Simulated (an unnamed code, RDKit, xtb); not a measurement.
**C12H30NO3SiTa: which of the isomers drawn lies lowest?**

A sample of isomers of C12H30NO3SiTa is drawn. Aim: find which of them has the lowest free energy at 298.15 K, then its properties. The sample is small against all isomers, and the most stable one of this formula need not be in it. One structure proposed beforehand is put among the starts (marked given), to see whether the search confirms or beats it.

The funnel: GFN2-xTB relaxations, single points with a density functional, relaxations at PBE-D3(BJ)/def2-SVP, harmonic vibrations (at GFN2-xTB), and a last energy at a higher level. All values are calculated.

8 further runs of the same task are left out: 3 that didn't finish, 5 set aside as unsound or not needed.

**1. Candidates**

Isomers were drawn by moving bonds and hydrogen atoms under normal valences; this is a sample, not all of them. O–O, O–halogen and N–halogen bonds and N–N–N chains are not drawn. That gives 1 candidate.

```
label                                           SMILES     spin
 c674  CC(C)[O][Ta](=[N][Si](C)(C)C)([O]C(C)C)[O]C(C)C  singlet
```

Candidates are built by distance geometry, with a force field where one applies, in up to four conformers (letters a to d). 12 more come from a given structure, shaken or with two atoms exchanged.

**2. Search with GFN2-xTB**

All 16 starts are relaxed the same way. One of them, c349 (given structure with two atoms exchanged), in full:

The input, start.xyz:

```xyz
48
c349
C     -2.492650     2.777420    -0.250640
C     -3.411360     0.317030    -1.925430
C     -3.470970     0.209020     1.177460
C      2.820260    -0.366310    -2.475840
C     -2.482840     0.859580    -0.339290
C      3.502290    -1.492400    -1.688300
C      1.700540     1.679400     1.757100
C      1.404420     2.937350     0.932900
C      0.567190     1.412210     2.752620
C     -0.141950    -3.146950     0.686170
C     -0.796660    -2.657380     1.982110
C     -1.199600    -3.374760    -0.399340
N     -0.880990     0.258430    -0.329160
O      1.484570    -0.251380    -2.099800
O      1.856950     0.579630     0.907000
O      0.794960    -2.208550     0.247660
Si     3.540970     0.966950    -2.240380
Ta     0.821200    -0.407590    -0.334240
H     -2.100480     3.136340     0.695780
H     -3.499120     3.169330    -0.358230
H     -1.885990     3.203610    -1.043140
H     -4.389930     0.781630    -1.993370
H     -3.553760    -0.758590    -1.952370
H     -2.847530     0.593490    -2.809980
H     -2.959370     0.423870     2.110730
H     -3.620480    -0.864630     1.123450
H     -4.451220     0.672600     1.227410
H      2.853300    -0.608510    -3.553600
H      3.492520     1.217690    -1.179640
H      4.582010     0.901830    -2.548630
H      3.048580     1.754870    -2.806820
H      2.918950    -2.408970    -1.782600
H      3.565850    -1.220190    -0.632860
H      4.506850    -1.673880    -2.065820
H      2.648420     1.816040     2.309040
H      0.505060     2.758150     0.343650
H      1.254950     3.792950     1.586440
H      2.232030     3.150270     0.258860
H      0.787510     0.517810     3.332210
H     -0.352490     1.251100     2.190260
H      0.447830     2.254250     3.429630
H      0.393610    -4.094050     0.881030
H     -1.282840    -1.703010     1.781060
H     -1.526660    -3.379570     2.338630
H     -0.037230    -2.513080     2.748250
H     -0.724520    -3.730820    -1.311660
H     -1.690610    -2.423910    -0.607230
H     -1.931590    -4.108370    -0.071060
```

The run is started by

```console
xtb start.xyz --gfn 2 --opt
```

Standard output, cut to the lines that bear on the results:

```text
* xtb version 6.7.1
[...]
          :  # basis functions                 114          :
[...]
          :  # electrons                       110          :
[...]
          :  Hamiltonian                  GFN2-xTB          :
[...]
          :  net charge                          0          :
          :  unpaired electrons                  0          :
[...]
   *** convergence criteria satisfied after 15 iterations ***
[...]
   *** GEOMETRY OPTIMIZATION CONVERGED AFTER 33 ITERATIONS ***
[...]
   *** convergence criteria satisfied after 3 iterations ***
[...]
         ::                     SUMMARY                     ::
         :::::::::::::::::::::::::::::::::::::::::::::::::::::
         :: total energy             -59.875920460564 Eh    ::
         :: gradient norm              0.000256962206 Eh/a0 ::
         :: HOMO-LUMO gap              3.479785460320 eV    ::
         ::.................................................::
         :: SCC energy               -60.549973635251 Eh    ::
         :: -> isotropic ES            0.144612182662 Eh    ::
         :: -> anisotropic ES         -0.000020511099 Eh    ::
         :: -> anisotropic XC          0.017708749348 Eh    ::
         :: -> dispersion             -0.044542023641 Eh    ::
         :: repulsion energy           0.674053174687 Eh    ::
         :: add. restraining           0.000000000000 Eh    ::
         :: total charge               0.000000000000 e     ::
         :::::::::::::::::::::::::::::::::::::::::::::::::::::
[...]
        55        2.0000           -0.3320546              -9.0357 (HOMO)
        56                         -0.2041749              -5.5559 (LUMO)
[...]
          | TOTAL ENERGY              -59.875920460564 Eh   |
          | GRADIENT NORM               0.000256962206 Eh/α |
          | HOMO-LUMO GAP               3.479785460320 eV   |
           -------------------------------------------------
[...]
```

**3. The minima found**

13 of the 16 relaxations converged; 1 ended on a minimum already found. 12 distinct structures remain:

```
label    start                                                                                         SMILES after     spin  energy (kcal/mol)           note
c674c    drawn                                                      CC(C)[O][Ta](=[N][Si](C)(C)C)([O]C(C)C)[O]C(C)C  singlet                0.0               
c674d    drawn                                                      CC(C)[O][Ta](=[N][Si](C)(C)C)([O]C(C)C)[O]C(C)C  singlet                1.6               
c674a    given                                                      CC(C)[O][Ta](=[N][Si](C)(C)C)([O]C(C)C)[O]C(C)C  singlet                1.7               
 c759  altered                                                      CC(C)[O][Ta](=[N][Si](C)(C)C)([O]C(C)C)[O]C(C)C  singlet                1.7               
 c349  altered        [CH3][CH]([CH3])[O][Ta]([N][C]([CH3])([CH3])[CH3])([O][CH]([CH3])[CH3])[O][CH]([CH3])[SiH3] ‡  singlet                2.3               
 c228  altered         [CH3][CH2][CH2][O][Ta]([N][Si]([CH3])([CH3])[CH3])([O][CH]([CH3])[CH3])[O][CH]([CH3])[CH3] ‡  singlet                6.0               
 c151  altered  [CH2][CH][O][Ta]([O][CH]([CH3])[CH3])[C]([N][Si]([CH3])([CH3])[CH3])[CH]([CH3])[CH3].[H][H].[OH2] ‡  singlet               55.5     fell apart
 c368  altered        [CH3][CH][C][Ta]([NH][Si]([CH3])([CH3])[CH3])([O][CH]([CH3])[CH3])[O][CH]([CH3])[CH3].[OH2] ‡  singlet               70.5  loosely bound
 c825  altered        [CH3][CH][O][Ta]([CH3])([N][Si]([CH3])([CH3])[CH3])([O][CH]([CH3])[CH3])[O][CH]([CH3])[CH3] ‡  triplet               94.6               
 c577  altered       [CH2][CH]([CH3])[O][TaH]([N][Si]([CH3])([CH3])[CH3])([O][CH]([CH3])[CH3])[O][CH]([CH3])[CH3] ‡  triplet               95.2               
 c698  altered  [CH2][CH][C][Ta]([N][Si]([CH3])([CH3])[CH3])([O][CH]([CH3])[CH3])[O][CH]([CH3])[CH3].[H][H].[OH2] ‡  triplet              156.7     fell apart
 c120  altered        [CH3].[CH3].[CH3][CH]([CH3])[O][Ta]([C][OH])([N][Si]([CH3])([CH3])[CH3])[O][CH]([CH3])[CH3] ‡  singlet              218.5     fell apart
```

‡ marks the bonded skeleton alone, with all bonds drawn single: no Lewis structure was assigned that passes a check against the bond lengths.

GFN2-xTB has no spin polarisation, so it can't rank spin states and is rough for open shells.

**4. Single points on the low minima**

A choice of the minima (the low ones first, few conformers of a pattern, up to a cap) and the lowest that fell apart get a single point at r2SCAN-D4/def2-SVP on the tight-binding geometry. The lowest singlets are also tried as triplets at the same geometry (label ending in t). The first, c674a:

The input, input.yaml:

```yaml
crystal:
  periodic: [false, false, false]
  atoms:
    - {symbol: C, position_ang: [-2.492650, 2.777420, -0.250640]}
    - {symbol: C, position_ang: [-3.411360, 0.317030, -1.925430]}
    - {symbol: C, position_ang: [-3.470970, 0.209020, 1.177460]}
    - {symbol: C, position_ang: [2.820260, -0.366310, -2.475840]}
    - {symbol: C, position_ang: [3.540970, 0.966950, -2.240380]}
    - {symbol: C, position_ang: [3.502290, -1.492400, -1.688300]}
    - {symbol: C, position_ang: [1.700540, 1.679400, 1.757100]}
    - {symbol: C, position_ang: [1.404420, 2.937350, 0.932900]}
    - {symbol: C, position_ang: [0.567190, 1.412210, 2.752620]}
    - {symbol: C, position_ang: [-0.141950, -3.146950, 0.686170]}
    - {symbol: C, position_ang: [-0.796660, -2.657380, 1.982110]}
    - {symbol: C, position_ang: [-1.199600, -3.374760, -0.399340]}
    - {symbol: "N", position_ang: [-0.880990, 0.258430, -0.329160]}
    - {symbol: O, position_ang: [1.484570, -0.251380, -2.099800]}
    - {symbol: O, position_ang: [1.856950, 0.579630, 0.907000]}
    - {symbol: O, position_ang: [0.794960, -2.208550, 0.247660]}
    - {symbol: Si, position_ang: [-2.482840, 0.859580, -0.339290]}
    - {symbol: Ta, position_ang: [0.821200, -0.407590, -0.334240]}
    - {symbol: H, position_ang: [-2.100480, 3.136340, 0.695780]}
    - {symbol: H, position_ang: [-3.499120, 3.169330, -0.358230]}
    - {symbol: H, position_ang: [-1.885990, 3.203610, -1.043140]}
    - {symbol: H, position_ang: [-4.389930, 0.781630, -1.993370]}
    - {symbol: H, position_ang: [-3.553760, -0.758590, -1.952370]}
    - {symbol: H, position_ang: [-2.847530, 0.593490, -2.809980]}
    - {symbol: H, position_ang: [-2.959370, 0.423870, 2.110730]}
    - {symbol: H, position_ang: [-3.620480, -0.864630, 1.123450]}
    - {symbol: H, position_ang: [-4.451220, 0.672600, 1.227410]}
    - {symbol: H, position_ang: [2.853300, -0.608510, -3.553600]}
    - {symbol: H, position_ang: [3.492520, 1.217690, -1.179640]}
    - {symbol: H, position_ang: [4.582010, 0.901830, -2.548630]}
    - {symbol: H, position_ang: [3.048580, 1.754870, -2.806820]}
    - {symbol: H, position_ang: [2.918950, -2.408970, -1.782600]}
    - {symbol: H, position_ang: [3.565850, -1.220190, -0.632860]}
    - {symbol: H, position_ang: [4.506850, -1.673880, -2.065820]}
    - {symbol: H, position_ang: [2.648420, 1.816040, 2.309040]}
    - {symbol: H, position_ang: [0.505060, 2.758150, 0.343650]}
    - {symbol: H, position_ang: [1.254950, 3.792950, 1.586440]}
    - {symbol: H, position_ang: [2.232030, 3.150270, 0.258860]}
    - {symbol: H, position_ang: [0.787510, 0.517810, 3.332210]}
    - {symbol: H, position_ang: [-0.352490, 1.251100, 2.190260]}
    - {symbol: H, position_ang: [0.447830, 2.254250, 3.429630]}
    - {symbol: H, position_ang: [0.393610, -4.094050, 0.881030]}
    - {symbol: H, position_ang: [-1.282840, -1.703010, 1.781060]}
    - {symbol: H, position_ang: [-1.526660, -3.379570, 2.338630]}
    - {symbol: H, position_ang: [-0.037230, -2.513080, 2.748250]}
    - {symbol: H, position_ang: [-0.724520, -3.730820, -1.311660]}
    - {symbol: H, position_ang: [-1.690610, -2.423910, -0.607230]}
    - {symbol: H, position_ang: [-1.931590, -4.108370, -0.071060]}
basis:
  gaussian:
    orbitals: def2-SVP
hamiltonian:
  xc: {name: r2SCAN}
  dispersion: d4
scf:
  lower_state_search: "off"
output: {orbitals: {seedname: orbitals}}
```

The run is started by

```console
dft run input.yaml --threads 8 --pin off --max-ram 20880MiB --events-out events.jsonl --progress --plain --runs-dir runs
```

Standard output, cut to the lines that bear on the results:

```text
Warning: RAYON_NUM_THREADS=8 ignored (pool sized by the plan → 8); use --threads N
Functional definition: r2SCAN
  name "r2SCAN"
[...]
4737 factors; their error is unknown
[...]
mean field -29972.48141425 eV, -1101.4683758962 hartree, gradient 2.9e-6 eV, S^2 0.000000; 0 other end points of the search recorded, 0 dependent functions left out
reference -29972.48143735 eV, -1101.4683767450 hartree; 80, 80 occupied and 344, 344 virtual orbitals, 4737 factors
Total energy: -29972.94467092 eV, -1101.4854002647 hartree
Checks for a lower state left out: stability, starts, cluster_reference, orbital_swaps, neighbouring_geometries, increment
```

It took 13 s on 8 threads of AMD EPYC 7R43 (Zen 3), shared host; peak memory 1.4 GiB.

Relative energies in kcal/mol, each column from its lowest structure that stays in one piece:

```
 label                                                                                               SMILES     spin  GFN2-xTB  r2SCAN-D4/def2-SVP
 c674c                                                      CC(C)[O][Ta](=[N][Si](C)(C)C)([O]C(C)C)[O]C(C)C  singlet       0.0                 0.0
 c674a                                                      CC(C)[O][Ta](=[N][Si](C)(C)C)([O]C(C)C)[O]C(C)C  singlet       1.7                 6.2
 c674d                                                      CC(C)[O][Ta](=[N][Si](C)(C)C)([O]C(C)C)[O]C(C)C  singlet       1.6                 6.4
  c228         [CH3][CH2][CH2][O][Ta]([N][Si]([CH3])([CH3])[CH3])([O][CH]([CH3])[CH3])[O][CH]([CH3])[CH3] ‡  singlet       6.0                10.6
  c349        [CH3][CH]([CH3])[O][Ta]([N][C]([CH3])([CH3])[CH3])([O][CH]([CH3])[CH3])[O][CH]([CH3])[SiH3] ‡  singlet       2.3                57.4
c674ct                                                      CC(C)[O][Ta](=[N][Si](C)(C)C)([O]C(C)C)[O]C(C)C  triplet         –               113.6
c674at                                                      CC(C)[O][Ta](=[N][Si](C)(C)C)([O]C(C)C)[O]C(C)C  triplet         –               114.5
  c151  [CH2][CH][O][Ta]([O][CH]([CH3])[CH3])[C]([N][Si]([CH3])([CH3])[CH3])[CH]([CH3])[CH3].[H][H].[OH2] ‡  singlet      55.5               209.2
```

‡ marks the bonded skeleton alone, with all bonds drawn single: no Lewis structure was assigned that passes a check against the bond lengths.

Measured from c674c, GFN2-xTB misplaces c349 by 55 kcal/mol against r2SCAN-D4/def2-SVP, so minima dropped on its energies alone could hide the lowest isomer.

(Part 1 of 3 ends here.)
